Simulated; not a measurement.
# CrI: a trial structure relaxed

Aim: relax CrI from this start, rock salt type (Fm-3m, No. 225), and see where it ends.


Method: DFT r2SCAN, scalar-relativistic, plane waves, PAW.

## (1) The structure to begin with

It takes space group Fm-3m (No. 225, cubic). The conventional cell has a = 6.039 Å, b = 6.039 Å, c = 6.039 Å, α = 90.00°, β = 90.00°, γ = 90.00°. Cr (site symmetry m-3m) has 6 I at 3.02 Å as nearest neighbours. I (site symmetry m-3m) has 6 Cr at 3.02 Å as nearest neighbours.

As a file:

```cif
data_structure
_symmetry_space_group_name_H-M 'P 1'
_symmetry_Int_Tables_number 1
_cell_length_a 4.2704
_cell_length_b 4.2704
_cell_length_c 4.2704
_cell_angle_alpha 60.000
_cell_angle_beta 60.000
_cell_angle_gamma 60.000
_cell_volume 55.07
loop_
_atom_site_label
_atom_site_type_symbol
_atom_site_fract_x
_atom_site_fract_y
_atom_site_fract_z
_atom_site_occupancy
Cr1 Cr 0.00000 0.00000 0.00000 1
I1 I 0.50000 0.50000 0.50000 1
```

## (2) A first look at the start

The input, input.yaml:

```yaml
crystal:
  lattice:
    - [0.0, 3.0196225821, 3.0196225821]
    - [3.0196225821, 0.0, 3.0196225821]
    - [3.0196225821, 3.0196225821, 0.0]
  atoms:
    - { symbol: Cr, position: [0.0, 0.0, 0.0], spin: 3.0 }
    - { symbol: I, position: [0.5, 0.5, 0.5] }
basis:
  ecutwfc: 500
kpoints:
  mp_grid: { grid: [6, 6, 6] }
hamiltonian:
  xc: r2scan
scf:
  occupations: { method: gaussian, width: 0.1 }
  lower_state_search: "off"
output:
  forces: true
  stress: true
  eigenvalues: true
  populations: true
magnetization:
  spin_polarized: true
```

Started as:

```bash
$ dft run input.yaml --threads 1 --pin off --max-ram 2560MiB --backend cpu --events-out ev --progress --plain --runs-dir out
```

Log, shortened:

```text
Warning: RAYON_NUM_THREADS=1 ignored (pool sized by the plan → 1); use --threads N
[...]
Pseudopotentials: kind: paw
Pseudopotential: Cr, paw, valence charge 14, recommended cutoff 500 eV (meta_gga), Cr.paw
Pseudopotential: I, paw, valence charge 17, recommended cutoff 500 eV (meta_gga), I.paw
Functional definition: r2SCAN
[...]
Crystal: 2 atoms, lattice volume = 55.067 Å³
Basis set: ecut = 500 eV, 1411 PW (Γ), exchange–correlation on 128×128×128 points (64 copies of the dense FFT grid, shifted against one another)
Bands: 21, of which v1, the nominal top of the filled ones, is band 16 counted from 1 (15 counted from 0)
Symmetry: 48 space group operations
Space group: Fm-3m (ITA 225), of the structure as read, at distance tolerance 3.8e-5 Å
Magnetic group: BNS 225.116 (UNI 1618), of the structure as read, at distance tolerance 3.8e-5 Å
k-points: 16 of 216
[...]
Starting moments: Σ|m| = 3 μB on 1 of 2 sites
[...]
SCF iter   1: F=-10905.818127 eV  HF=-10911.587949 eV  |F-HF|=5.77e0  |Δ(HF+E_count)|=         —  Δρ=1.33e-1 (↑1.33e-1 ↓4.47e-2)  dr2=7.11e0  dr2_τ=1.30e-1  dr2_m=3.73e0  M=4.816 μB ∫|m|=4.816 μB  β_m=0.30  ethr=3.10e-3  ⟨swp⟩=5.2  Hψ=3111  notcnv=0
[...]
spin=Collinear: Kerker preconditioning applied to the charge; magnetization (m = ρ↑ − ρ↓) channel mixes plain (no charge-response kernel on spin).
[...]
spin-set hold released at iteration 2 (the charge has settled, or the pull on large starting moments outlasts its swing): the magnetisation degrees of freedom join the quasi-Newton model from the next iteration; the mixer history was flushed
[...]
SCF iter  12: F=-10910.793988 eV  HF=-10910.793988 eV  |F-HF|=5.20e-8  |Δ(HF+E_count)|=   5.59e-7  Δρ=4.57e-6 (↑4.09e-6 ↓4.57e-6)  dr2=1.07e-8  dr2_τ=1.01e-9  dr2_m=1.39e-9  M=5.000 μB ∫|m|=5.006 μB  ethr=3.23e-10  ⟨swp⟩=7.0  Hψ=3756  notcnv=0
[...]
this state was not tested for a lower state beside it, because the mixer in use, unlike msr1, does not test its closes by its own steps (another_mixer; see scf.mixing.algorithm and scf.lower_state_search)
SCF converged after 12 iterations
Magnetization: 5.0000 μB (18.0000 up, 13.0000 down)
Absolute magnetization: 5.0050 μB (∫|ρ↑−ρ↓|, with the PAW one-centre terms)
Spin contamination: 0.0188 ħ² per cell (⟨S²⟩ above its minimum at these occupations)
Per-site moments (μB) at R_I (Å): [(4.431464616138846, 1.2455943151162499), (0.036786955426333486, 1.2455943151162499)]
Free energy (F): -10910.793988 eV
[...]
E sigma→0 (E₀):  -10910.791154 eV
Entropy (-TS):   -0.005669 eV (-2.834 meV/atom)
Fermi energy:    10.475925 eV
[...]
--- Forces (eV/Å), atoms counted from 1 ---
  atom   1  Cr    -0.00000000     0.00000000     0.00000000
  atom   2  I      0.00000000    -0.00000000     0.00000000
[...]
--- Stress (GPa, compression-positive) ---
        0.882599       0.000000       0.000000
       -0.000000       0.882599       0.000000
       -0.000000       0.000000       0.882599
  P = ⅓ Tr σ = 0.8826 GPa (8.826 kbar)
--- Band table (eV; the first three rows and the last of 32) ---
[... band rows left out ...]
[...]
--- Löwdin populations: 2 sites ---
  site symbol       q [e]    m [muB]
     0     Cr     13.5653     4.8855
     1      I     17.3171     0.0334
  spilling = 0.003791 (of n_electrons = 31.000000)
```

Wall time 12 s (1 thread of Arm Neoverse V1, shared host); peak memory 0.47 GiB.

By site:

```tsv
atom	moment in the atom's sphere (μB)	Löwdin electrons
Cr1	4.43	13.57
I2	0.04	17.32
```

From the probe: pressure 0.9 GPa, largest force 0.00 eV/Å, gap on this mesh none (metal). The gap decides the next run's mesh: 16×16×16 points.

## (3) The relaxation

The input, input.yaml:

```yaml
crystal:
  lattice:
    - [0.0, 3.0196225821, 3.0196225821]
    - [3.0196225821, 0.0, 3.0196225821]
    - [3.0196225821, 3.0196225821, 0.0]
  atoms:
    - { symbol: Cr, position: [0.0, 0.0, 0.0], spin: 4.87 }
    - { symbol: I, position: [0.5, 0.5, 0.5] }
basis:
  ecutwfc: 500
kpoints:
  mp_grid: { grid: [16, 16, 16] }
hamiltonian:
  xc: r2scan
scf:
  occupations: { method: gaussian, width: 0.1 }
output:
  forces: true
  stress: true
  eigenvalues: true
  populations: true
magnetization:
  spin_polarized: true
relax:
  adjacent_minimum: "off"
  f_tol: 0.01
  max_steps: 80
  cell: { stress_tol: 0.05 }
```

Started as:

```bash
$ dft run input.yaml --threads 1 --pin off --max-ram 2560MiB --backend cpu --events-out ev --progress --plain --runs-dir out
```

Log, shortened:

```text
Warning: RAYON_NUM_THREADS=1 ignored (pool sized by the plan → 1); use --threads N
[...]
[... 4 set-up lines as earlier in the session ...]
[...]
Crystal: 2 atoms, lattice volume = 55.067 Å³
Basis set: ecut = 500 eV, 1411 PW (Γ), exchange–correlation on 128×128×128 points (64 copies of the dense FFT grid, shifted against one another)
Bands: 22, of which v1, the nominal top of the filled ones, is band 16 counted from 1 (15 counted from 0)
[... 2 set-up lines as earlier in the session ...]
Magnetic group: BNS 225.116 (UNI 1618), of the structure as read, at distance tolerance 3.8e-5 Å
k-points: 145 of 4096
[...]
Starting moments: Σ|m| = 4.87 μB on 1 of 2 sites
[...]
       -0.000000      -0.042984      -0.000000
       -0.000000      -0.000000      -0.042984
  P = ⅓ Tr σ = -0.0430 GPa (-0.430 kbar)
--- Band table (eV; the first three rows and the last of 290) ---
[... band rows left out ...]
[...]
--- Relaxed structure (2 steps of the walk, 2 accepted, 1 SCFs on fresh bases) ---
  F+E_penalty+E_count = -10910.80322145 eV   max|allowed force component| = 6.258e-29 eV/Å   (the final SCF, on the basis selected at the relaxed cell)
  cell:  # Å, volume = 56.3127 Å³
    - [-4.585834829606031e-34, 3.042229679876521, 3.042229679876521]
    - [3.042229679876521, -3.5667604230269127e-34, 3.042229679876521]
    - [3.042229679876521, 3.042229679876521, -5.09537203289559e-35]
  atoms:
    - { symbol: Cr, position: [1.4948551298812942e-36, -4.152375360781373e-36, -7.142085620543962e-36] }
    - { symbol: I, position: [0.5000000000000001, 0.5000000000000001, 0.5000000000000001] }
--- Löwdin populations: 2 sites ---
  site symbol       q [e]    m [muB]
     0     Cr     13.5603     4.8968
     1      I     17.3246     0.0241
  spilling = 0.003711 (of n_electrons = 31.000000)
```

Run time: 3.5 min. Hardware: 1 thread of Arm Neoverse V1, shared host; peak memory 0.77 GiB.

The steps of the relaxation:

| step | E - E(step 1) (eV/cell) | largest force component (eV/Å) | pressure (GPa) | volume (Å³) |
| --- | --- | --- | --- | --- |
| 1 | 0.0000 | 0.0000 | 0.80 | 55.07 |
| 2 | -0.0025 | 0.0000 | -0.05 | 56.31 |
| 3 | -0.0029 | 0.0000 | -0.04 | 56.31 |

Step 1 is the start. Step 3 repeats the geometry before it on a plane-wave basis chosen anew for that cell, so its energy need not be comparable with the rows above.

Lengths and angles in the start's conventional setting:

|  | before | after | change |
| --- | --- | --- | --- |
| a (Å) | 6.039 | 6.084 | +0.7 % |
| b (Å) | 6.039 | 6.084 | +0.7 % |
| c (Å) | 6.039 | 6.084 | +0.7 % |
| volume (Å³/atom) | 27.53 | 28.16 | +2.3 % |
| shortest distance (Å) | 3.020 | 3.042 | +0.7 % |
| space group (0.01 Å) | Fm-3m | Fm-3m | same |

Forces and stress were held to the start's 48 operations: a distortion of lower symmetry was not tested.

By site:

```tsv
atom	moment in the atom's sphere (μB)	Löwdin electrons
Cr1	4.45	13.56
I2	0.03	17.32
```

## (4) Changed: dispersion d4

The input, input.yaml:

```yaml
crystal:
  lattice:
    - [0.0, 3.0422296799, 3.0422296799]
    - [3.0422296799, 0.0, 3.0422296799]
    - [3.0422296799, 3.0422296799, 0.0]
  atoms:
    - { symbol: Cr, position: [0.0, 0.0, 0.0], spin: 4.87 }
    - { symbol: I, position: [0.5, 0.5, 0.5] }
basis:
  ecutwfc: 500
kpoints:
  mp_grid: { grid: [16, 16, 16] }
hamiltonian:
  xc: r2scan
  dispersion: d4
scf:
  occupations: { method: gaussian, width: 0.1 }
output:
  forces: true
  eigenvalues: true
  stress: true
magnetization:
  spin_polarized: true
```

Started as:

```bash
$ dft run input.yaml --threads 1 --pin off --max-ram 2560MiB --backend cpu --events-out ev --progress --plain --runs-dir out
```

Log, shortened:

```text
Warning: RAYON_NUM_THREADS=1 ignored (pool sized by the plan → 1); use --threads N
[...]
[... 4 set-up lines as earlier in the session ...]
[...]
Crystal: 2 atoms, lattice volume = 56.313 Å³
Basis set: ecut = 500 eV, 1459 PW (Γ), exchange–correlation on 128×128×128 points (64 copies of the dense FFT grid, shifted against one another)
Bands: 22, of which v1, the nominal top of the filled ones, is band 16 counted from 1 (15 counted from 0)
[... 2 set-up lines as earlier in the session ...]
Magnetic group: BNS 225.116 (UNI 1618), of the structure as read, at distance tolerance 3.8e-5 Å
k-points: 145 of 4096
[...]
Starting moments: Σ|m| = 4.87 μB on 1 of 2 sites
[...]
SCF converged after 17 iterations
Magnetization: 5.0000 μB (18.0000 up, 13.0000 down)
Absolute magnetization: 5.0100 μB (∫|ρ↑−ρ↓|, with the PAW one-centre terms)
Spin contamination: 0.0197 ħ² per cell (⟨S²⟩ above its minimum at these occupations)
Per-site moments (μB) at R_I (Å): [(4.447420527514843, 1.25491974295875), (0.029454174033932315, 1.25491974295875)]
Free energy (F): -10911.091266 eV
[...]
E sigma→0 (E₀):  -10911.089540 eV
Entropy (-TS):   -0.003451 eV (-1.726 meV/atom)
Fermi energy:    10.014232 eV
[...]
--- Forces (eV/Å), atoms counted from 1 ---
  atom   1  Cr    -0.00000000     0.00000000     0.00000000
  atom   2  I      0.00000000    -0.00000000     0.00000000
[...]
--- Stress (GPa, compression-positive) ---
       -0.767850       0.000000       0.000000
        0.000000      -0.767850      -0.000000
        0.000000      -0.000000      -0.767850
  P = ⅓ Tr σ = -0.7678 GPa (-7.678 kbar)
--- Band table (eV; the first three rows and the last of 290) ---
[... band rows left out ...]
[...]
```

It took 85 s on 1 thread of Arm Neoverse V1, shared host; peak memory 0.75 GiB.

```tsv
run	ending	energy change	pressure (GPa)	gap (eV)	abs. moment (μB)	force (eV/Å)	cycles	time
step 3	converged	0	0.0	0.00	5.01	0.00	-	3.5 min
variant	converged	-144.0 meV/atom (offset of the dispersion model)	-0.8	0.00	5.01	0.00	17	85 s
```

Changing the dispersion term moves the energy by -144.0 meV/atom, and the pressure goes from 0.0 to -0.8 GPa. The dispersion term adds attraction between atoms and pulls the pressure down.

## (5) Stability test: the unmoved cell on a coarse mesh

The input, input.yaml:

```yaml
crystal:
  lattice:
    - [3.0422296799, 3.0422296799, 0.0]
    - [3.0422296799, -3.0422296799, 6.0844593598]
    - [3.0422296799, -3.0422296799, -6.0844593598]
  atoms:
    - { symbol: Cr, position: [0.5, 0.5, 0.0], spin: 4.89 }
    - { symbol: Cr, position: [0.0, 0.0, 1.0], spin: 4.89 }
    - { symbol: Cr, position: [0.0, 0.5, 0.5], spin: 4.89 }
    - { symbol: Cr, position: [0.5, 1.0, 0.5], spin: 4.89 }
    - { symbol: I, position: [0.0, 0.25, 0.75] }
    - { symbol: I, position: [0.5, 0.75, 0.75] }
    - { symbol: I, position: [0.5, 0.25, 0.25] }
    - { symbol: I, position: [0.0, 0.75, 0.25] }
basis:
  ecutwfc: 500
kpoints:
  mp_grid: { grid: [6, 4, 4] }
hamiltonian:
  xc: r2scan
scf:
  occupations: { method: gaussian, width: 0.1 }
output:
  forces: true
  stress: true
  eigenvalues: true
  populations: true
magnetization:
  spin_polarized: true
```

Started as:

```bash
$ dft run input.yaml --threads 1 --pin off --max-ram 2560MiB --backend cpu --events-out ev --progress --plain --runs-dir out
```

Log:

```text
Warning: RAYON_NUM_THREADS=1 ignored (pool sized by the plan → 1); use --threads N
Engine: dft, aarch64-unknown-linux-gnu
[... 4 set-up lines as earlier in the session ...]
  parameter k0 = 0.174
  parameter k1 = 0.065
  parameter a1 = 4.9479
  exchange = r2scan_x(k0 = k0, k1 = k1, a1 = a1)
  correlation = r2scan_c
Crystal: 8 atoms, lattice volume = 225.251 Å³
Basis set: ecut = 500 eV, 5803 PW (Γ), exchange–correlation on 128×240×240 points (64 copies of the dense FFT grid, shifted against one another)
Bands: 87, of which v1, the nominal top of the filled ones, is band 62 counted from 1 (61 counted from 0)
Symmetry: 32 space group operations
Space group: Fm-3m (ITA 225), of the structure as read, at distance tolerance 6.1e-5 Å
Magnetic group: BNS 225.116 (UNI 1618), of the structure as read, at distance tolerance 6.1e-5 Å
k-points: 28 of 96
Non-local potential: Cr, projectors of the file, l = 0: 3, l = 1: 2, l = 2: 3, l = 3: 1
Non-local potential: I, projectors of the file, l = 0: 2, l = 1: 2, l = 2: 2, l = 3: 2
PAW form: soft (Blöchl's): semilocal exchange-correlation on the pseudo side does not see the compensation charge
PAW frozen core: Cr, regenerated for the run's functional (the file was generated under x = pbe(κ = 0.804, μ = 0.2195149727645171), c = pbe(β = 0.06672455060314922))
PAW frozen core: I, regenerated for the run's functional (the file was generated under x = pbe(κ = 0.804, μ = 0.2195149727645171), c = pbe(β = 0.06672455060314922))
PAW one-centre angular grid: Cr, 590 points (default); XC on 160 Gauss nodes
PAW one-centre angular grid: I, 590 points (default); XC on 160 Gauss nodes
Initial density: superposition of atomic densities (chi_scale 0.1, normalization cell, long waves kept (reshape's long-wave potential 0.00 eV rms))
Starting moments: Σ|m| = 19.56 μB on 4 of 8 sites
Initial wavefunctions: pseudopotential atomic-orbital guess
Functional: x = r2scan, c = r2scan; τ floored in thin density (d = 2e-4 eV/Å³)
SCF iter   1: F=—  HF=-43650.169761 eV  |F-HF|=—  |Δ(HF+E_count)|=         —  Δρ=7.39e-2 (↑7.39e-2 ↓2.19e-2)  dr2=2.37e1  dr2_τ=1.09e-1  dr2_m=1.68e0  M=20.000 μB ∫|m|=20.037 μB  β_m=1.00  ethr=3.10e-3  ⟨swp⟩=7.4  Hψ=19880  notcnv=0  defer=87
Mixer restart at iter 1: flushing history
preconditioner: auto → Resta (q_TF=auto, 2.470 Å⁻¹)  ε∞=5.1  [insulator: Δε(μ)=0.388 eV  Ē_g=8.792 eV  σ=0.100 eV  W_gap=0.70  n_scr=56 (ndim 8)  ℏωp=17.8 eV  f_vac=0.001  D(μ)=0.60/eV (n_scr^D=0)  ε∞_Penn≈5.1]
spin=Collinear: Resta preconditioning applied to the charge; magnetization (m = ρ↑ − ρ↓) channel mixes plain (no charge-response kernel on spin).
SCF iter   2: F=—  HF=-43644.621982 eV  |F-HF|=—  |Δ(HF+E_count)|=    5.55e0  Δρ=2.97e-2 (↑1.46e-2 ↓2.97e-2)  dr2=6.79e0  dr2_τ=3.91e-2  dr2_m=1.73e-1  M=20.000 μB ∫|m|=20.013 μB  β_m=1.00  ethr=3.10e-3  ⟨swp⟩=3.5  Hψ=10840  notcnv=0  defer=610  κ⁻¹=1.0e0(r=1)
preconditioner: auto → Kerker (q_TF=auto, 2.470 Å⁻¹)  [metal: Δε(μ)=0.056 eV  Ē_g=9.106 eV  σ=0.100 eV  W_gap=0.31  n_scr=56 (ndim 8)  ℏωp=17.8 eV  f_vac=0.002  D(μ)=0.78/eV (n_scr^D=0)]
spin=Collinear: Kerker preconditioning applied to the charge; magnetization (m = ρ↑ − ρ↓) channel mixes plain (no charge-response kernel on spin).
SCF iter   3: F=—  HF=-43643.400575 eV  |F-HF|=—  |Δ(HF+E_count)|=    1.22e0  Δρ=9.47e-3 (↑9.47e-3 ↓8.45e-3)  dr2=9.26e-1  dr2_τ=4.75e-3  dr2_m=4.11e-2  M=20.000 μB ∫|m|=20.020 μB  β_m=1.00  ethr=3.10e-3  ⟨swp⟩=3.0  Hψ=7598  notcnv=0  defer=606  κ⁻¹=1.3e-1(r=2)
SCF iter   4: F=—  HF=-43643.111684 eV  |F-HF|=—  |Δ(HF+E_count)|=   2.89e-1  Δρ=6.26e-3 (↑5.40e-3 ↓6.26e-3)  dr2=2.70e-1  dr2_τ=6.15e-3  dr2_m=1.59e-3  M=20.000 μB ∫|m|=20.040 μB  β_m=1.00  ethr=7.47e-4  ⟨swp⟩=2.5  Hψ=7259  notcnv=0  defer=600  κ⁻¹=4.0e-3(r=3)
SCF iter   5: F=—  HF=-43643.202573 eV  |F-HF|=—  |Δ(HF+E_count)|=         —  Δρ=1.45e-3 (↑1.45e-3 ↓1.40e-3)  dr2=1.25e-2  dr2_τ=3.52e-4  dr2_m=5.98e-4  M=20.000 μB ∫|m|=20.067 μB  β_m=1.00  ethr=2.18e-4  ⟨swp⟩=2.1  Hψ=7894  notcnv=0  defer=602
Mixer restart at iter 5: flushing history
SCF iter   6: F=—  HF=-43643.207790 eV  |F-HF|=—  |Δ(HF+E_count)|=   5.22e-3  Δρ=1.45e-3 (↑1.45e-3 ↓1.16e-3)  dr2=1.13e-2  dr2_τ=2.30e-4  dr2_m=1.43e-4  M=20.000 μB ∫|m|=20.052 μB  β_m=1.00  ethr=1.01e-5  ⟨swp⟩=2.1  Hψ=6514  notcnv=0  defer=598  κ⁻¹=1.0e0(r=1)
SCF iter   7: F=—  HF=-43643.212215 eV  |F-HF|=—  |Δ(HF+E_count)|=   4.42e-3  Δρ=1.05e-3 (↑1.05e-3 ↓1.03e-3)  dr2=7.48e-3  dr2_τ=1.47e-4  dr2_m=1.07e-6  M=20.000 μB ∫|m|=20.048 μB  β_m=1.00  ethr=9.08e-6  ⟨swp⟩=1.0  Hψ=4872  notcnv=0  defer=604  κ⁻¹=3.2e-1(r=2)
SCF iter   8: F=—  HF=-43643.216256 eV  |F-HF|=—  |Δ(HF+E_count)|=   4.04e-3  Δρ=2.90e-4 (↑2.90e-4 ↓2.23e-4)  dr2=2.40e-4  dr2_τ=6.78e-6  dr2_m=5.77e-5  M=20.000 μB ∫|m|=20.049 μB  β_m=1.00  ethr=6.04e-6  ⟨swp⟩=2.0  Hψ=7331  notcnv=0  defer=604  κ⁻¹=8.6e-3(r=3)
SCF iter   9: F=—  HF=-43643.216498 eV  |F-HF|=—  |Δ(HF+E_count)|=   2.42e-4  Δρ=2.66e-4 (↑2.66e-4 ↓1.54e-4)  dr2=2.33e-4  dr2_τ=4.15e-6  dr2_m=1.28e-5  M=20.000 μB ∫|m|=20.047 μB  β_m=1.00  ethr=1.94e-7  ⟨swp⟩=2.0  Hψ=7727  notcnv=0  defer=600  κ⁻¹=9.9e-4(r=4)
SCF iter  10: F=—  HF=-43643.216973 eV  |F-HF|=—  |Δ(HF+E_count)|=   4.75e-4  Δρ=1.23e-4 (↑1.23e-4 ↓7.66e-5)  dr2=8.34e-5  dr2_τ=7.45e-7  dr2_m=3.95e-6  M=20.000 μB ∫|m|=20.046 μB  β_m=1.00  ethr=1.88e-7  ⟨swp⟩=2.0  Hψ=6165  notcnv=0  defer=600  κ⁻¹=5.0e-4(r=5)
SCF iter  11: F=—  HF=-43643.217077 eV  |F-HF|=—  |Δ(HF+E_count)|=   1.04e-4  Δρ=6.82e-5 (↑6.82e-5 ↓4.01e-5)  dr2=2.60e-5  dr2_τ=3.79e-7  dr2_m=1.60e-6  M=20.000 μB ∫|m|=20.047 μB  β_m=1.00  ethr=6.72e-8  ⟨swp⟩=2.0  Hψ=8347  notcnv=0  defer=600  κ⁻¹=2.0e-4(r=6)
SCF iter  12: F=—  HF=-43643.217053 eV  |F-HF|=—  |Δ(HF+E_count)|=   2.38e-5  Δρ=2.91e-5 (↑2.91e-5 ↓2.06e-5)  dr2=4.94e-6  dr2_τ=8.05e-8  dr2_m=2.82e-7  M=20.000 μB ∫|m|=20.047 μB  β_m=1.00  ethr=2.10e-8  ⟨swp⟩=2.0  Hψ=6552  notcnv=0  defer=600  κ⁻¹=1.0e-4(r=7)
SCF iter  13: F=—  HF=-43643.217053 eV  |F-HF|=—  |Δ(HF+E_count)|=   1.45e-7  Δρ=1.58e-5 (↑1.58e-5 ↓5.45e-6)  dr2=7.31e-7  dr2_τ=1.14e-8  dr2_m=7.72e-8  M=20.000 μB ∫|m|=20.047 μB  β_m=1.00  ethr=3.99e-9  ⟨swp⟩=2.0  Hψ=8369  notcnv=0  defer=600  κ⁻¹=4.9e-6(r=8)
SCF iter  14: F=—  HF=-43643.217053 eV  |F-HF|=—  |Δ(HF+E_count)|=  2.04e-10  Δρ=8.72e-6 (↑8.72e-6 ↓3.97e-6)  dr2=3.31e-7  dr2_τ=2.88e-9  dr2_m=1.89e-8  M=20.000 μB ∫|m|=20.047 μB  β_m=1.00  ethr=5.89e-10  ⟨swp⟩=1.6  Hψ=5229  notcnv=0  defer=600  κ⁻¹=3.4e-6(r=8)
SCF iter  15: F=—  HF=-43643.217053 eV  |F-HF|=—  |Δ(HF+E_count)|=   9.79e-8  Δρ=5.85e-6 (↑5.85e-6 ↓1.95e-6)  dr2=9.50e-8  dr2_τ=2.01e-9  dr2_m=1.12e-8  M=20.000 μB ∫|m|=20.047 μB  β_m=1.00  ethr=2.67e-10  ⟨swp⟩=2.0  Hψ=7979  notcnv=0  defer=600  κ⁻¹=6.2e-7(r=8)
SCF iter  16: F=—  HF=-43643.217053 eV  |F-HF|=—  |Δ(HF+E_count)|=   2.26e-8  Δρ=9.58e-7 (↑6.96e-7 ↓9.58e-7)  dr2=1.82e-9  dr2_τ=2.62e-11  dr2_m=8.70e-11  M=20.000 μB ∫|m|=20.047 μB  β_m=1.00  ethr=7.66e-11  ⟨swp⟩=2.0  Hψ=6664  notcnv=0  defer=600  κ⁻¹=1.7e-5(r=8)
```

Run time: 3.4 min. Hardware: 1 thread of Arm Neoverse V1, shared host.

Time ran out before the run ended; nothing from it is used below.

The cell is 4 times the relaxed one, so that distortions of longer period can show.

## (6) Results

Formation energies count from the elements, computed with the same settings in runs not shown here.

```
                          quantity                                                                      value
               cell (conventional)  a = 6.084 Å, b = 6.084 Å, c = 6.084 Å, α = 90.00°, β = 90.00°, γ = 90.00°
                       space group                                                            Fm-3m (No. 225)
                            volume                                                              28.16 Å³/atom
                   gap on the mesh                                                               none (metal)
formation energy from the elements                                                             -0.032 eV/atom
                    largest moment                                                                    4.45 μB
```

**Reading.** The space group stayed Fm-3m, and from the first guess the volume went from 27.53 to 28.16 Å³/atom. With -0.03 eV/atom it lies under the elements, which doesn't yet make it stable against other compounds of them. Other magnetic orders or occupations could lie lower; they were not searched in full. Spin-orbit coupling is left out for I.
